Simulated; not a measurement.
# MoRu3: further runs on a relaxed guess

This session takes a relaxed cell of MoRu3 and sets out to compute bands, density of states and charges and see how the gap depends on the functional.

Computed with an electronic-structure code (DFT PBE, scalar-relativistic, plane waves, PAW, unless a step names another level, unless a step's input says otherwise).

**1. Starting point**

Symmetry: P-6m2, No. 187, hexagonal system. Conventional cell: a = 2.745 Å, b = 2.745 Å, c = 8.752 Å, α = 90.00°, β = 90.00°, γ = 120.00°. Mo (site symmetry -6m2) is surrounded by 6 Ru at 2.74 Å and 6 Mo at 2.74 Å. Ru (site symmetry -6m2) is surrounded by 12 Ru at 2.66 to 2.74 Å. Ru (site symmetry 3m) has 9 Ru at 2.66 to 2.74 Å and 3 Mo at 2.74 Å as nearest neighbours.

Coordinates:

```
CELL_PARAMETERS angstrom
2.74492 0.00000 0.00000
-1.37246 2.37717 0.00000
0.00000 0.00000 8.75161
ATOMIC_POSITIONS crystal
Mo 0.33333 0.66667 0.50000
Ru 0.33333 0.66667 0.00000
Ru 0.66667 0.33333 0.75534
Ru 0.66667 0.33333 0.24466
```

It is the end of an earlier relaxation with the same method, from a generated guess; it is a trial structure. At a tolerance of 0.05 Å it has space group P-6m2 (No. 187); it has 14.28 Å³/atom, an uncorrected energy of +0.05 eV/atom over the elements.

**2. Electronic structure at the relaxed geometry**

Input file input.yaml:

```yaml
crystal:
  lattice:
    - [2.744919862, 0.0, 0.0]
    - [-1.372459931, 2.3771703318, 0.0]
    - [0.0, 0.0, 8.7516105927]
  atoms:
    - { symbol: Mo, position: [0.3333333333, 0.6666666667, 0.5] }
    - { symbol: Ru, position: [0.3333333333, 0.6666666667, 0.0] }
    - { symbol: Ru, position: [0.6666666667, 0.3333333333, 0.7553448432] }
    - { symbol: Ru, position: [0.6666666667, 0.3333333333, 0.2446551568] }
basis:
  ecutwfc: 420
kpoints:
  mp_grid: { grid: [18, 18, 6] }
  band_path:
    path:
      - [[0.0, 0.0, 0.0], [0.5, 0.0, 0.0], [0.33333333, 0.33333333, 0.0], [0.0, 0.0, 0.0], [0.0, 0.0, 0.5], [0.5, 0.0, 0.5], [0.33333333, 0.33333333, 0.5], [0.0, 0.0, 0.5]]
      - [[0.5, 0.0, 0.5], [0.5, 0.0, 0.0]]
      - [[0.33333333, 0.33333333, 0.5], [0.33333333, 0.33333333, 0.0]]
    npoints: 14
hamiltonian:
  xc: pbe
scf:
  occupations: { method: gaussian, width: 0.1 }
  n_extra_bands: 10
output:
  forces: true
  stress: true
  eigenvalues: true
  populations: true
  dos: { projected: true, de: 0.02, nscf_kmesh: { grid: [22, 22, 8] } }
  bader: true
```

Command:

```
> dft run input.yaml --threads 1 --pin off --max-ram 2560MiB --backend cpu --events-out ev --progress --plain --runs-dir out
```

Output:

```text
Warning: RAYON_NUM_THREADS=1 ignored (pool sized by the plan → 1); use --threads N
scf.n_extra_bands = 10 over 31 filled bands (N_el = 62.0): the run solves 41 bands
Engine: dft, x86_64-unknown-linux-gnu
Pseudopotentials: kind: paw
Pseudopotential: Mo, paw, valence charge 14, recommended cutoff 420 eV (normal), Mo.paw
Pseudopotential: Ru, paw, valence charge 16, recommended cutoff 420 eV (normal), Ru.paw
Functional definition: PBE
  parameter kappa = 0.804
  parameter beta = 0.06672455060314922
  exchange = pbe_x(kappa = kappa, mu = beta*pi^2/3)
  correlation = pbe_c(beta = beta)
Crystal: 4 atoms, lattice volume = 57.106 Å³
Basis set: ecut = 420 eV, 1127 PW (Γ), exchange–correlation on 40×40×120 points (8 copies of the dense FFT grid, shifted against one another)
Bands: 41, of which v1, the nominal top of the filled ones, is band 31 counted from 1 (30 counted from 0)
Symmetry: 12 space group operations
Space group: P-6m2 (ITA 187), of the structure as read, at distance tolerance 3.9e-5 Å
k-points: 148 of 1944 (time reversal used)
Non-local potential: Mo, projectors of the file, l = 0: 3, l = 1: 2, l = 2: 2, l = 3: 1
Non-local potential: Ru, projectors of the file, l = 0: 3, l = 1: 2, l = 2: 2, l = 3: 1
PAW form: soft (Blöchl's): semilocal exchange-correlation on the pseudo side does not see the compensation charge
PAW one-centre angular grid: Mo, 590 points (default); XC on 64 Gauss nodes
PAW one-centre angular grid: Ru, 590 points (default); XC on 64 Gauss nodes
Initial density: superposition of atomic densities (neutral atoms: chi_scale 0, normalization atom), corrected by the library's trained network
Initial wavefunctions: pseudopotential atomic-orbital guess
Functional: x = pbe(κ = 0.804, μ = 0.2195149727645171), c = pbe(β = 0.06672455060314922)
SCF iter   1: F=—  HF=-22591.926570 eV  |F-HF|=—  |Δ(HF+E_count)|=         —  Δρ=9.84e-3  dr2=1.20e-1  ethr=1.77e-3  ⟨swp⟩=5.8  Hψ=22159  notcnv=0  defer=27
preconditioner: auto → Kerker (q_TF=auto, 2.766 Å⁻¹)  [metal: Δε(μ)=0.005 eV  Ē_g=6.600 eV  σ=0.100 eV  W_gap=0.03  n_scr=24 (ndim 8)  ℏωp=26.9 eV  f_vac=0.000  D(μ)=4.17/eV (n_scr^D=52)]
SCF iter   2: F=—  HF=-22591.925455 eV  |F-HF|=—  |Δ(HF+E_count)|=   1.11e-3  Δρ=5.45e-3  dr2=3.83e-2  ethr=1.94e-4  ⟨swp⟩=1.0  Hψ=7258  notcnv=0  defer=30
SCF iter   3: F=—  HF=-22591.924413 eV  |F-HF|=—  |Δ(HF+E_count)|=   1.04e-3  Δρ=6.62e-4  dr2=2.63e-4  ethr=6.18e-5  ⟨swp⟩=1.0  Hψ=5742  notcnv=0  defer=30
SCF iter   4: F=—  HF=-22591.924384 eV  |F-HF|=—  |Δ(HF+E_count)|=   2.92e-5  Δρ=1.51e-4  dr2=1.29e-5  ethr=4.24e-7  ⟨swp⟩=2.1  Hψ=10154  notcnv=0  defer=30
SCF iter   5: F=—  HF=-22591.924404 eV  |F-HF|=—  |Δ(HF+E_count)|=   1.96e-5  Δρ=5.15e-5  dr2=3.41e-6  ethr=2.07e-8  ⟨swp⟩=2.0  Hψ=7955  notcnv=0  defer=30
SCF iter   6: F=-22591.924404 eV  HF=-22591.924404 eV  |F-HF|=3.97e-8  |Δ(HF+E_count)|=   4.01e-8  Δρ=1.13e-5  dr2=8.72e-8  ethr=1.61e-10  ⟨swp⟩=7.4  Hψ=24904  notcnv=0
SCF 1 converged in 6 iterations: F = -22591.924404 eV  dr2 = 8.72e-8
NSCF: frozen V_eff on 129 k-points
NSCF: frozen V_eff on 260 k-points
SCF converged after 6 iterations
Free energy (F): -22591.924404 eV
Harris-Foulkes:  -22591.924404 eV  (|F-HF|=3.97e-8)
Internal energy: -22591.902904 eV  (E = F + TS)
E sigma→0 (E₀):  -22591.913654 eV
Entropy (-TS):   -0.021499 eV (-5.375 meV/atom)
Fermi energy:    22.274374 eV
--- Per-component energies (eV) ---
  E_band       = -240.845457
  E_kinetic    = 1983.282911
  E_local      = -4766.731374  (includes V_loc(G=0)·N_el)
  E_nonlocal   = 1171.957008
  E_hartree    = 1563.115745
  E_xc         = -755.039998
  E_vxc        = -946.562724  (∫ρ·V_xc dr)
  E_paw        = -13583.472470  (= ΣΔE_a)
  E_vpaw       = -809.019580  (= ΣTr[D̂ρ^β])
  E_aug_tail   = -0.000504  (compensation charges beyond the density's cutoff)
  E_ewald      = -8205.014222
  E_smearing   = -0.021499  (= −TS)
  E_closure    = 0.000000  (closes the sum)
  Σ components = -22591.924404   (vs F -22591.924404, Δ=0.00e0)
--- Forces (eV/Å), atoms counted from 1 ---
  atom   1  Mo     0.00000000    -0.00000000     0.00000000
  atom   2  Ru     0.00000000    -0.00000000     0.00000000
  atom   3  Ru    -0.00000000     0.00000000     0.00123886
  atom   4  Ru    -0.00000000     0.00000000    -0.00123886
  max |Σ_I F_I| component: 4.16e-17 eV/Å
--- Stress (GPa, compression-positive) ---
        0.036608       0.000000       0.000000
       -0.000000       0.036608       0.000000
        0.000000       0.000000       0.038647
  P = ⅓ Tr σ = 0.0373 GPa (0.373 kbar)
--- Band table (eV; the first three rows and the last of 148) ---
  k-point 0: bands = ["-50.7005", "-50.4671", "-50.4471", "-38.4837", "-20.9784", "-20.4748", "-20.3223", "-20.3223", "-20.1919", "-20.0996", "-20.0996", "-20.0838", "-20.0838", "-12.6147", "-11.8249", "-11.8249", "14.7492", "16.4570", "16.6084", "16.9829", "19.7512", "19.7512", "19.8746", "19.8762", "19.8762", "20.0234", "20.3188", "20.3188", "20.6414", "21.3613", "21.3613", "21.4659", "21.4659", "23.2255", "23.2255", "23.2502", "23.2502", "23.7607", "25.1304", "25.1304", "32.7589"]
  k-point 1: bands = ["-50.7005", "-50.4672", "-50.4471", "-38.4837", "-20.9769", "-20.4796", "-20.3223", "-20.3223", "-20.1886", "-20.0997", "-20.0997", "-20.0837", "-20.0837", "-12.6147", "-11.8249", "-11.8249", "14.8218", "16.2866", "16.5679", "17.0394", "19.7367", "19.7367", "19.8124", "19.8892", "19.8892", "20.2435", "20.3131", "20.3131", "20.7338", "21.2869", "21.2869", "21.6059", "21.6059", "22.9459", "22.9459", "23.4613", "23.4613", "23.5166", "25.1431", "25.1431", "33.0759"]
  k-point 2: bands = ["-50.7005", "-50.4673", "-50.4470", "-38.4837", "-20.9738", "-20.4889", "-20.3223", "-20.3223", "-20.1823", "-20.0998", "-20.0998", "-20.0836", "-20.0836", "-12.6148", "-11.8249", "-11.8249", "15.0261", "15.8866", "16.5866", "17.0641", "19.7183", "19.7183", "19.8450", "19.8980", "19.8980", "20.3146", "20.3146", "20.3276", "21.2105", "21.2105", "21.2546", "21.8605", "21.8605", "22.6169", "22.6169", "22.8885", "23.6006", "23.6006", "25.1679", "25.1679", "33.9137"]
  k-point 147: bands = ["-50.5810", "-50.3670", "-50.3669", "-38.2440", "-20.8647", "-20.8118", "-20.7981", "-20.5580", "-20.5493", "-20.4883", "-20.3773", "-20.3348", "-20.2613", "-12.7383", "-12.7371", "-12.3990", "17.4853", "17.9325", "18.0329", "18.2521", "18.2539", "18.5682", "18.8064", "19.2926", "19.7882", "19.8683", "20.2002", "20.5192", "21.2875", "21.9409", "22.9072", "23.3305", "23.4724", "23.8949", "23.9349", "25.0722", "29.7424", "29.7878", "30.4281", "30.6461", "30.8065"]
--- Löwdin populations: 4 sites ---
  site symbol       q [e]
     0     Mo     13.9098
     1     Ru     15.9154
     2     Ru     15.9243
     3     Ru     15.9243
  spilling = 0.005263 (of n_electrons = 62.000000)
--- Bader charges: 4 sites ---
  site symbol  charge [e]  shift [e]
     0     Mo      0.4130     0.0001
     1     Ru     -0.0088     0.0000
     2     Ru     -0.2021     0.0001
     3     Ru     -0.2021     0.0001
  estimated error of the sums over rays = 6.6e-4 e
```

Run time: 2.8 min. Hardware: 1 thread of Intel Xeon at 2.50GHz (Skylake/Cascade Lake), shared host; peak memory 0.66 GiB.

Site by site:

```csv
atom,Löwdin electrons,Bader charge (e),Bader volume (Å³)
Mo1,13.91,+0.41,13.9
Ru2,15.92,-0.01,14.0
Ru3,15.92,-0.20,14.6
Ru4,15.92,-0.20,14.6
```

The Löwdin counts miss 0.33 of the 62 electrons, which the atomic orbitals do not span, so they are no charges.

bands.tsv at the labelled points (eV, zero at the Fermi level; the bands nearest the Fermi level):

```tsv
point	band 27	band 28	band 29	band 30	band 31	band 32	band 33	band 34
Γ	-1.96	-1.96	-1.63	-0.91	-0.91	-0.81	-0.81	0.95
M	-1.00	-0.82	-0.04	0.69	1.23	1.44	1.75	1.78
K	-2.04	-1.78	-0.93	-0.67	0.01	1.17	1.53	1.70
Γ	-1.96	-1.96	-1.63	-0.91	-0.91	-0.81	-0.81	0.95
A	-1.95	-1.95	-1.10	-1.10	-0.34	-0.20	-0.20	-0.09
L	-1.19	-0.58	0.95	1.10	1.34	1.38	1.75	1.78
H	-2.07	-1.75	-0.99	-0.33	0.63	1.06	1.20	1.62
A	-1.95	-1.95	-1.10	-1.10	-0.34	-0.20	-0.20	-0.09
L	-1.19	-0.58	0.95	1.10	1.34	1.38	1.75	1.78
M	-1.00	-0.82	-0.04	0.69	1.23	1.44	1.75	1.78
H	-2.07	-1.75	-0.99	-0.33	0.63	1.06	1.20	1.62
K	-2.04	-1.78	-0.93	-0.67	0.01	1.17	1.53	1.70
```

States per cell in windows of 1 eV, from dos.tsv and pdos.tsv (zero at the Fermi level):

```csv
from,to,total,Mo 4d,Ru 5s,Ru 4d
-7,-6,0.31,0.00,0.22,0.01
-6,-5,3.36,0.27,0.64,2.26
-5,-4,5.02,0.77,0.40,3.61
-4,-3,5.31,1.06,0.22,3.84
-3,-2,5.48,0.80,0.20,4.33
-2,-1,5.99,1.14,0.22,4.44
-1,0,4.44,1.10,0.17,2.94
0,1,3.58,0.71,0.11,2.62
1,2,4.71,1.00,0.14,3.42
2,3,3.69,1.79,0.21,1.49
3,4,1.28,0.49,0.29,0.30
4,5,1.21,0.39,0.32,0.18
5,6,1.05,0.17,0.30,0.11
```

A further 32 or so states lie below the table's range.

(Part 1 of 2 ends here.)
